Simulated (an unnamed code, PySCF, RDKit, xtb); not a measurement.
# Solving CuBSiHO−, step by step, part 2 of 2

Only the formula CuBSiHO− is given (charge -1). Aim: find the structure of lowest free energy at 600 K, then its properties.

xtb, the unnamed code and PySCF; isolated molecules. The steps go on from the part before.

## 11. c463ar at MP2/def2-TZVPPD

The input, input.yaml:

```yaml
crystal:
  periodic: [false, false, false]
  atoms:
    - {symbol: B, position_ang: [-2.850368, 0.537290, -0.488828]}
    - {symbol: Cu, position_ang: [-1.122319, -0.921628, -0.181911]}
    - {symbol: O, position_ang: [-2.777623, 1.738568, -0.786026]}
    - {symbol: Si, position_ang: [-3.275156, -1.429269, -0.209959]}
    - {symbol: H, position_ang: [-3.254161, -1.230189, 1.328303]}
basis:
  gaussian: {orbitals: def2-TZVPPD.json}
correlation: {method: mp2, frozen_orbitals: {Si: 5, H: 0, Cu: 5, O: 1, B: 1}}
total_charge: -1
```

The basis set def2-TZVPPD is read from a file made from the Basis Set Exchange's data (not shown).

The run is started by

```bash
$ dft run input.yaml --threads 2 --pin off --max-ram 4350MiB --events-out events.jsonl --progress --plain --runs-dir runs
```

The log of the run, cut to the lines that bear on the results:

```text
Warning: RAYON_NUM_THREADS=2 ignored (pool sized by the plan → 2); use --threads N
Functional definition: HF
  name "HF"
[...]
1312 factors; integrals over basis functions are off by at most 1.2e-3 eV
[...]
mean field -55186.70510090 eV, -2028.0740055657 hartree, gradient 2.3e-6 eV, S^2 0.000000; 0 other end points of the search recorded, 0 dependent functions left out; unrestricted orbitals would lower it
12 core orbitals not correlated, not the lowest: weight in the atoms' cores, before any rotation towards them, 1.000 or more for the frozen orbitals, at most 0.000 for the correlated occupied ones
reference -55186.70510090 eV, -2028.0740055657 hartree; 17, 17 occupied and 180, 180 virtual orbitals, 1312 factors
second order -36.80622514 eV of doubles, -0.00000000 eV of singles
Total energy: -55223.51132604 eV, -2029.4266093915 hartree
```

Wall time 6.3 s (2 threads of Intel Xeon Platinum 8375C at 2.90GHz (Ice Lake), shared host).

## 12. c132at at CCSD(T)/def2-SVPD

The input, input.yaml:

```yaml
crystal:
  periodic: [false, false, false]
  atoms:
    - symbol: B
      position_ang: [-4.043495, 1.266309, 0.156557]
    - symbol: Cu
      position_ang: [-1.307691, -1.750661, -0.242076]
    - symbol: O
      position_ang: [-4.997101, 2.036997, 0.268802]
    - symbol: Si
      position_ang: [-2.502585, 0.102472, -0.017369]
    - symbol: H
      position_ang: [-0.426707, -3.014185, -0.398825]
basis:
  gaussian: {orbitals: def2-SVPD}
magnetization: {spin_polarized: true, initial_magnetization: 2}
scf: {omitted_lower_state_checks: [cluster_reference]}
correlation: {method: ccsd_t, frozen_orbitals: {Si: 5, H: 0, Cu: 5, O: 1, B: 1}}
total_charge: -1
```

The run is started by

```bash
$ dft run input.yaml --threads 2 --pin off --max-ram 4350MiB --events-out events.jsonl --progress --plain --runs-dir runs
```

The log of the run, cut to the lines that bear on the results:

```text
Warning: RAYON_NUM_THREADS=2 ignored (pool sized by the plan → 2); use --threads N
[... 2 set-up lines as earlier in the session ...]
[...]
1094 factors; integrals over basis functions are off by at most 7.0e-4 eV
[...]
mean field -55175.08167397 eV, -2027.6468525049 hartree, gradient 2.7e-6 eV, S^2 2.038701; 2 other end points of the search recorded, 0 dependent functions left out
12 core orbitals not correlated, not the lowest: weight in the atoms' cores, before any rotation towards them, 1.000 or more for the frozen orbitals, at most 0.000 for the correlated occupied ones
reference -55175.08167397 eV, -2027.6468525049 hartree; 18, 16 occupied and 79, 81 virtual orbitals, 1094 factors
second order -21.20948754 eV of doubles, -0.00000000 eV of singles
cycle   1  -18.81980576 eV  change     2.4e0 eV  update   2.5e-1
[...]
cycle  16  -20.39167891 eV  change    2.2e-5 eV  update   1.7e-5
perturbative correction -1.00968815 eV, -0.0371053551 hartree
Total energy: -55196.48304103 eV, -2028.4333382379 hartree
Checks for a lower state left out: cluster_reference
```

Run time: 68 s. Hardware: 2 threads of Intel Xeon Platinum 8375C at 2.90GHz (Ice Lake), shared host; peak memory 1.2 GiB.

For c463ar, c642ar the log finds that unrestricted Hartree-Fock orbitals lie lower, a sign to watch the closed-shell reference there.

## 13. Putting it together

Energies in kcal/mol from c463ar; G adds the thermal terms to the CCSD(T)/def2-SVPD + MP2/def2-TZVPPD - MP2/def2-SVPD energy. The columns left of the relaxed level are at the tight-binding geometries, except for labels with r, relaxed at the screening level.

```csv
label,SMILES,spin,r2SCAN-D4/def2-SVPD,"r2SCAN-D4/def2-SVPD, relaxed",HF/def2-SVPD,MP2/def2-SVPD,CCSD(T)/def2-SVPD + MP2/def2-TZVPPD - MP2/def2-SVPD,G,share at equilibrium,T1
c463ar,[O][B]1[SiH][Cu]1 ‡,singlet,0.0,0.0,0.0,0.0,0.0,0.0,100.0 %,0.029
c132at,[O][B][Si][CuH] ‡,triplet,13.9,12.4,-7.2,11.4,17.2,15.1,< 0.1 %,0.029
c642ar,[O]1[BH]2[Cu][Si]12 ‡,singlet,26.6,26.6,37.6,31.1,25.8,28.2,< 0.1 %,0.033
```

‡ marks the bonded skeleton alone, with all bonds drawn single: no Lewis structure was assigned that passes a check against the bond lengths.

Lowest found: c463ar, `[O][B]1[SiH][Cu]1` ‡, a singlet of point group C1. Bond lengths: B1–Cu2 2.282 Å, B1–O3 1.240 Å, B1–Si4 2.031 Å, Cu2–Si4 2.212 Å, Si4–H5 1.551 Å. Angles: B1–Cu2–Si4 53.7°, Cu2–B1–O3 127.4°, Cu2–B1–Si4 61.4°, O3–B1–Si4 169.6°, B1–Si4–Cu2 64.9°, B1–Si4–H5 90.5°, Cu2–Si4–H5 86.8°.

```xyz
5

B    -2.8504    0.5373   -0.4888
Cu   -1.1223   -0.9216   -0.1819
O    -2.7776    1.7386   -0.7860
Si   -3.2752   -1.4293   -0.2100
H    -3.2542   -1.2302    1.3283
```

‡ marks the bonded skeleton alone, with all bonds drawn single: no Lewis structure was assigned that passes a check against the bond lengths.

## 14. Density, orbitals and dipole (PBE0/def2-TZVPD)

The input, input.yaml:

```yaml
crystal:
  periodic: [false, false, false]
  atoms:
    - {symbol: B, position_ang: [-2.850368, 0.537290, -0.488828]}
    - {symbol: Cu, position_ang: [-1.122319, -0.921628, -0.181911]}
    - {symbol: O, position_ang: [-2.777623, 1.738568, -0.786026]}
    - {symbol: Si, position_ang: [-3.275156, -1.429269, -0.209959]}
    - {symbol: H, position_ang: [-3.254161, -1.230189, 1.328303]}
basis:
  gaussian:
    orbitals: def2-TZVPD
total_charge: -1
hamiltonian:
  xc: pbe0
output: {forces: true, orbitals: {seedname: orbitals}}
```

The run is started by

```bash
$ dft run input.yaml --threads 2 --pin off --max-ram 4350MiB --events-out events.jsonl --progress --plain --runs-dir runs
```

The log of the run, cut to the lines that bear on the results:

```text
Warning: RAYON_NUM_THREADS=2 ignored (pool sized by the plan → 2); use --threads N
Functional definition: PBE0
  name "PBE0"
[...]
1244 factors; their error is unknown
[...]
mean field -55248.60042328 eV, -2030.3486167091 hartree, gradient 3.0e-5 eV, S^2 0.000000; 0 other end points of the search recorded, 0 dependent functions left out
[...]
reference -55248.60045687 eV, -2030.3486179437 hartree; 29, 29 occupied and 148, 148 virtual orbitals, 1244 factors
Total energy: -55248.60045687 eV, -2030.3486179437 hartree
Atom 0 at    -2.850368     0.537290    -0.488828 Å, force    -0.323348     0.655366    -0.188587 eV/Å
Atom 1 at    -1.122319    -0.921628    -0.181911 Å, force     0.598536    -0.131124     0.019110 eV/Å
Atom 2 at    -2.777623     1.738568    -0.786026 Å, force     0.011854    -0.598599     0.173901 eV/Å
Atom 3 at    -3.275156    -1.429269    -0.209959 Å, force    -0.251451     0.067378     0.099029 eV/Å
Atom 4 at    -3.254161    -1.230189     1.328303 Å, force    -0.035591     0.006979    -0.103453 eV/Å
Dipole moment:     0.801800    -0.245522     0.117651 e Å
```

It took 6.6 s on 2 threads of Intel Xeon Platinum 8375C at 2.90GHz (Ice Lake), shared host.

## 15. Electronic excitations (TD-PBE0/def2-SVPD)

An in-house driver calls PySCF's response routines at TD-PBE0/def2-SVPD; it has no typed input.

The log of the run:

```text
coarse grid: 26688 points
cycle   1  E = -2029.0744783058  dE =  5.888e-01  |g| = 2.344e+00  |ddm| = 4.249e+00
cycle   2  E = -2017.9460426891  dE =  1.113e+01  |g| = 4.685e+00  |ddm| = 1.186e+01
cycle   3  E = -2027.9451834360  dE = -9.999e+00  |g| = 2.517e+00  |ddm| = 1.169e+01
cycle   4  E = -2029.6984654810  dE = -1.753e+00  |g| = 8.315e-01  |ddm| = 2.597e+00
cycle   5  E = -2029.7278934202  dE = -2.943e-02  |g| = 7.475e-01  |ddm| = 1.912e+00
cycle   6  E = -2029.9008958375  dE = -1.730e-01  |g| = 8.790e-02  |ddm| = 1.222e+00
cycle   7  E = -2029.9028404860  dE = -1.945e-03  |g| = 4.888e-02  |ddm| = 2.891e-01
cycle   8  E = -2029.9031973163  dE = -3.568e-04  |g| = 2.687e-02  |ddm| = 1.064e-01
cycle   9  E = -2029.9034789680  dE = -2.817e-04  |g| = 8.922e-03  |ddm| = 5.509e-02
cycle  10  E = -2029.9034981344  dE = -1.917e-05  |g| = 1.236e-03  |ddm| = 1.101e-02
cycle  11  E = -2029.9034985942  dE = -4.599e-07  |g| = 3.586e-04  |ddm| = 2.906e-03
final grid: 52752 points
cycle  12  E = -2029.9034624970  dE =  4.404e-09  |g| = 5.114e-04  |ddm| = 2.043e-03
cycle  13  E = -2029.9034623885  dE =  1.085e-07  |g| = 9.092e-04  |ddm| = 1.657e-03
cycle  14  E = -2029.9034625630  dE = -1.744e-07  |g| = 1.369e-04  |ddm| = 9.089e-04
cycle  15  E = -2029.9034625688  dE = -5.789e-09  |g| = 2.092e-05  |ddm| = 2.418e-04
cycle  16  E = -2029.9034625689  dE = -1.623e-10  |g| = 9.995e-06  |ddm| = 5.108e-05
converged SCF energy = -2029.9034625689

Static polarisability (au): isotropic 121.628, principal 88.408 115.688 160.788

Singlet excitations
state   eV       nm        f      main configurations
  1   2.5230    491.4   0.08020   H->L 0.58, H-1->L 0.36
  2   2.8263    438.7   0.13254   H-1->L 0.60, H->L 0.32
  3   3.5344    350.8   0.00380   H-2->L 0.90
  4   3.6985    335.2   0.00089   H-3->L 0.96
  5   3.7232    333.0   0.00462   H-4->L 0.90
  6   3.8309    323.6   0.07404   H->L+2 0.58, H->L+1 0.23
  7   4.0357    307.2   0.12251   H->L+1 0.50, H-5->L 0.22, H->L+2 0.11
  8   4.1615    297.9   0.07589   H-1->L+1 0.41, H-5->L 0.27, H->L+2 0.14

Triplet excitations (Tamm-Dancoff, eV): 1.6028 2.3037 3.1400
```

The roots found:

```csv
excited state,energy (eV),strength
1,2.523,0.0802
2,2.826,0.1325
3,3.534,0.0038
4,3.699,0.0009
5,3.723,0.0046
6,3.831,0.0740
7,4.036,0.1225
8,4.162,0.0759
```

## 16. NMR shieldings (GIAO PBE0/pcSseg-1)

An in-house driver calls PySCF's response routines at GIAO PBE0/pcSseg-1; it has no typed input.

The log of the run:

```text
coarse grid: 26688 points
cycle   1  E = -2028.2315182478  dE =  1.586e+00  |g| = 4.390e+00  |ddm| = 2.817e+00
cycle   2  E = -2011.2014927856  dE =  1.703e+01  |g| = 9.170e+00  |ddm| = 6.872e+00
cycle   3  E = -2028.1572899044  dE = -1.696e+01  |g| = 2.790e+00  |ddm| = 6.682e+00
cycle   4  E = -2029.5095818502  dE = -1.352e+00  |g| = 1.569e+00  |ddm| = 3.452e+00
cycle   5  E = -2030.0104446608  dE = -5.009e-01  |g| = 5.565e-01  |ddm| = 2.187e+00
cycle   6  E = -2030.0562306981  dE = -4.579e-02  |g| = 4.002e-01  |ddm| = 1.277e+00
cycle   7  E = -2030.0979897867  dE = -4.176e-02  |g| = 9.316e-02  |ddm| = 4.972e-01
cycle   8  E = -2030.0996100939  dE = -1.620e-03  |g| = 2.444e-02  |ddm| = 1.552e-01
cycle   9  E = -2030.0998376288  dE = -2.275e-04  |g| = 9.193e-03  |ddm| = 5.360e-02
cycle  10  E = -2030.0998600399  dE = -2.241e-05  |g| = 2.130e-03  |ddm| = 1.671e-02
cycle  11  E = -2030.0998612321  dE = -1.192e-06  |g| = 4.751e-04  |ddm| = 4.214e-03
final grid: 52752 points
cycle  12  E = -2030.0998426441  dE =  1.203e-07  |g| = 9.728e-04  |ddm| = 2.332e-03
cycle  13  E = -2030.0998416092  dE =  1.035e-06  |g| = 3.044e-03  |ddm| = 3.865e-03
cycle  14  E = -2030.0998428365  dE = -1.227e-06  |g| = 3.560e-04  |ddm| = 1.950e-03
cycle  15  E = -2030.0998428835  dE = -4.696e-08  |g| = 5.988e-05  |ddm| = 6.811e-04
cycle  16  E = -2030.0998428842  dE = -7.440e-10  |g| = 2.129e-05  |ddm| = 7.278e-05
converged SCF energy = -2030.0998428842

GIAO shielding tensors (ppm)
atom      isotropic    diamagn.    paramagn.     s11        s22        s33       span
  0 B       66.044     201.793    -135.748    -11.250      1.648    207.735    218.985
  1 Cu    1671.778    2409.365    -737.587   1379.823   1474.672   2160.838    781.015
  2 O      -31.028     399.960    -430.988   -206.770   -143.167    256.852    463.622
  3 Si     658.556     879.356    -220.800    569.565    650.497    755.605    186.039
  4 H       31.876      29.411       2.464     26.019     28.701     40.908     14.889
```

Isotropic shieldings (absolute, not shifts):

```csv
atoms,shielding (ppm)
B1,66.0
Cu2,1671.8
O3,-31.0
Si4,658.6
H5,31.88
```

## 17. One electron fewer at the same geometry (PBE0/def2-TZVPD)

Changes to input.yaml since step 14:

```diff
@@ -1 +1,4 @@
+basis:
+  gaussian:
+    orbitals: def2-TZVPD
 crystal:
@@ -8,8 +11,6 @@
     - {symbol: H, position_ang: [-3.254161, -1.230189, 1.328303]}
-basis:
-  gaussian:
-    orbitals: def2-TZVPD
-total_charge: -1
+magnetization:
+  spin_polarized: true
+  initial_magnetization: 1
 hamiltonian:
-  xc: pbe0
-output: {forces: true, orbitals: {seedname: orbitals}}
+  xc: {name: PBE0}
```

The run is started by

```bash
$ dft run input.yaml --threads 2 --pin off --max-ram 4350MiB --events-out events.jsonl --progress --plain --runs-dir runs
```

The log of the run:

```text
Warning: RAYON_NUM_THREADS=2 ignored (pool sized by the plan → 2); use --threads N
[... 2 set-up lines as earlier in the session ...]
  parameter a = 0.25
  parameter kappa = 0.804
  parameter beta = 0.06672455060314922
  exchange = (1 - a)*pbe_x(kappa = kappa, mu = beta*pi^2/3) + a*exact_x
  correlation = pbe_c(beta = beta)
1244 factors; their error is unknown
mean field evaluation 1: about -55236.2220 eV, gradient 5.4e1 eV
mean field evaluation 2: about -55085.8424 eV, gradient 2.0e2 eV
mean field evaluation 4: about -55243.6547 eV, gradient 2.3e1 eV
mean field evaluation 8: about -55245.5849 eV, gradient 4.1e-1 eV
mean field evaluation 16: about -55245.7478 eV, gradient 3.4e-2 eV
mean field evaluation 32: about -55245.7479 eV, gradient 1.2e-5 eV
mean field -55245.74787296 eV, -2030.2437874184 hartree, gradient 1.2e-5 eV, S^2 0.764031; 2 other end points of the search recorded, 0 dependent functions left out
reference -55245.74791420 eV, -2030.2437889338 hartree; 29, 28 occupied and 148, 149 virtual orbitals, 1244 factors
Total energy: -55245.74791420 eV, -2030.2437889338 hartree
```

Run time: 14 s. Hardware: 2 threads of Intel Xeon Platinum 8375C at 2.90GHz (Ice Lake), shared host; peak memory 0.61 GiB.

Difference from the parent: 2.85 eV.

## 18. The triplet at the same geometry (PBE0/def2-TZVPD)

The input, input.yaml:

```yaml
crystal:
  periodic: [false, false, false]
  atoms:
    - symbol: B
      position_ang: [-2.850368, 0.537290, -0.488828]
    - symbol: Cu
      position_ang: [-1.122319, -0.921628, -0.181911]
    - symbol: O
      position_ang: [-2.777623, 1.738568, -0.786026]
    - symbol: Si
      position_ang: [-3.275156, -1.429269, -0.209959]
    - symbol: H
      position_ang: [-3.254161, -1.230189, 1.328303]
basis:
  gaussian:
    orbitals: def2-TZVPD
total_charge: -1
magnetization:
  spin_polarized: true
  initial_magnetization: 2
hamiltonian:
  xc: {name: PBE0}
```

The run is started by

```bash
$ dft run input.yaml --threads 2 --pin off --max-ram 4350MiB --events-out events.jsonl --progress --plain --runs-dir runs
```

The log of the run, cut to the lines that bear on the results:

```text
Warning: RAYON_NUM_THREADS=2 ignored (pool sized by the plan → 2); use --threads N
[... 7 set-up lines as earlier in the session ...]
1244 factors; their error is unknown
mean field evaluation 1: about -55208.2851 eV, gradient 1.3e2 eV
mean field evaluation 2: about -54877.3396 eV, gradient 3.3e2 eV
mean field evaluation 4: about -55193.2387 eV, gradient 1.0e2 eV
mean field evaluation 8: about -55246.2874 eV, gradient 1.6e0 eV
mean field evaluation 16: about -55246.8014 eV, gradient 6.2e-2 eV
mean field -55246.92837457 eV, -2030.2871700523 hartree, gradient 2.9e-5 eV, S^2 2.011783; 2 other end points of the search recorded, 0 dependent functions left out
reference -55246.92841142 eV, -2030.2871714066 hartree; 30, 28 occupied and 147, 149 virtual orbitals, 1244 factors
Total energy: -55246.92841142 eV, -2030.2871714066 hartree
```

Run time: 14 s. Hardware: 2 threads of Intel Xeon Platinum 8375C at 2.90GHz (Ice Lake), shared host; peak memory 0.59 GiB.

It lies 1.67 eV above the singlet.

## 19. Stability of the closed-shell solution (PBE0/def2-SVP)

The input, job.py:

```python
from pyscf import gto, dft

mol = gto.M(
    atom=[
    ('B', (-2.850368, 0.537290, -0.488828)),
    ('Cu', (-1.122319, -0.921628, -0.181911)),
    ('O', (-2.777623, 1.738568, -0.786026)),
    ('Si', (-3.275156, -1.429269, -0.209959)),
    ('H', (-3.254161, -1.230189, 1.328303)),
],
    basis='def2-svp',
    verbose=3,
    charge=-1,
    max_memory=3100,
)

mf = dft.RKS(mol)
mf.xc = 'pbe0'
mf = mf.density_fit(auxbasis='def2-universal-jkfit')
mf.max_cycle = 100
mf.grids.level = 3
mf.kernel()
if not mf.converged:
    mf = mf.newton().run(mf.mo_coeff, mf.mo_occ)

e_tot = mf.e_tot
print('Final energy', e_tot)
mo_i, mo_e, stable_i, stable_e = mf.stability(internal=True, external=True, return_status=True)
print('stable: internal', stable_i, 'external', stable_e)
```

The run is started by

```bash
$ OMP_NUM_THREADS=2 python job.py
```

The log of the run:

```text
converged SCF energy = -2029.87875711263
Final energy -2029.8787571126268
<class 'pyscf.df.df_jk.DFRKS'> wavefunction is stable in the internal stability analysis
<class 'pyscf.df.df_jk.DFRKS'> wavefunction is stable in the real -> complex stability analysis
<class 'pyscf.df.df_jk.DFRKS'> wavefunction is stable in the RHF/RKS -> UHF/UKS stability analysis
stable: internal True external True
```

## 20. Outcome

This closing draws on all 2 parts.

```
                                                               quantity                                                                                value
                                                 lowest structure found                                                     [O][B]1[SiH][Cu]1 ‡, singlet, C1
                                                          next finalist                                [O][B][Si][CuH] ‡, triplet, 15.1 kcal/mol higher in G
                              share at equilibrium, among the finalists                                                                              100.0 %
                                                                 funnel  106 starts, 48 minima at GFN2-xTB, 8 screening runs, 5 rescued, 3 relaxed, 3 ranked
         harmonic wavenumbers, lowest and highest (r2SCAN-D4/def2-SVPD)                                                                    113 and 1916 cm⁻¹
                                    rotational constants, same geometry                                                         0.1757, 0.1084, 0.06833 cm⁻¹
                                          HOMO energy (PBE0/def2-TZVPD)                                                                             -1.12 eV
                                          LUMO energy (PBE0/def2-TZVPD)                                                                              2.21 eV
HOMO–LUMO gap (to an unbound level, set by the basis) (PBE0/def2-TZVPD)                                                                              3.33 eV
                                  lowest excitation (TD-PBE0/def2-SVPD)                                                                  2.52 eV (f = 0.080)
                           strongest of the states computed, same level                                                                  2.83 eV (f = 0.133)
                    lowest triplet excitation, same level, Tamm-Dancoff                                                                              1.60 eV
                                             vertical detachment energy                                                                              2.85 eV
                                          vertical triplet less singlet                                                                             +1.67 eV
```

In words: `[O][B]1[SiH][Cu]1` ‡ comes out lowest. Among the finalists first place is clear (15.1 kcal/mol); structures outside the list aren't covered. r2SCAN-D4/def2-SVPD, r2SCAN-D4/def2-SVPD, relaxed and MP2/def2-SVPD already put its bonding pattern lowest among the structures in one piece; HF/def2-SVPD favours the triplet [O][B][Si][CuH] ‡. A large T1 diagnostic among the finalists warns that one reference determinant may not suffice. It concerns: the winner; the finalist [O]1[BH]2[Cu][Si]12 ‡ (singlet). In an anion, excitations above the detachment energy lie in the continuum and hang on the basis, so they needn't be bound states. Lowest found is not proven lowest: the search is finite, and each finalist counts with one conformer.

‡ marks the bonded skeleton alone, with all bonds drawn single: no Lewis structure was assigned that passes a check against the bond lengths.
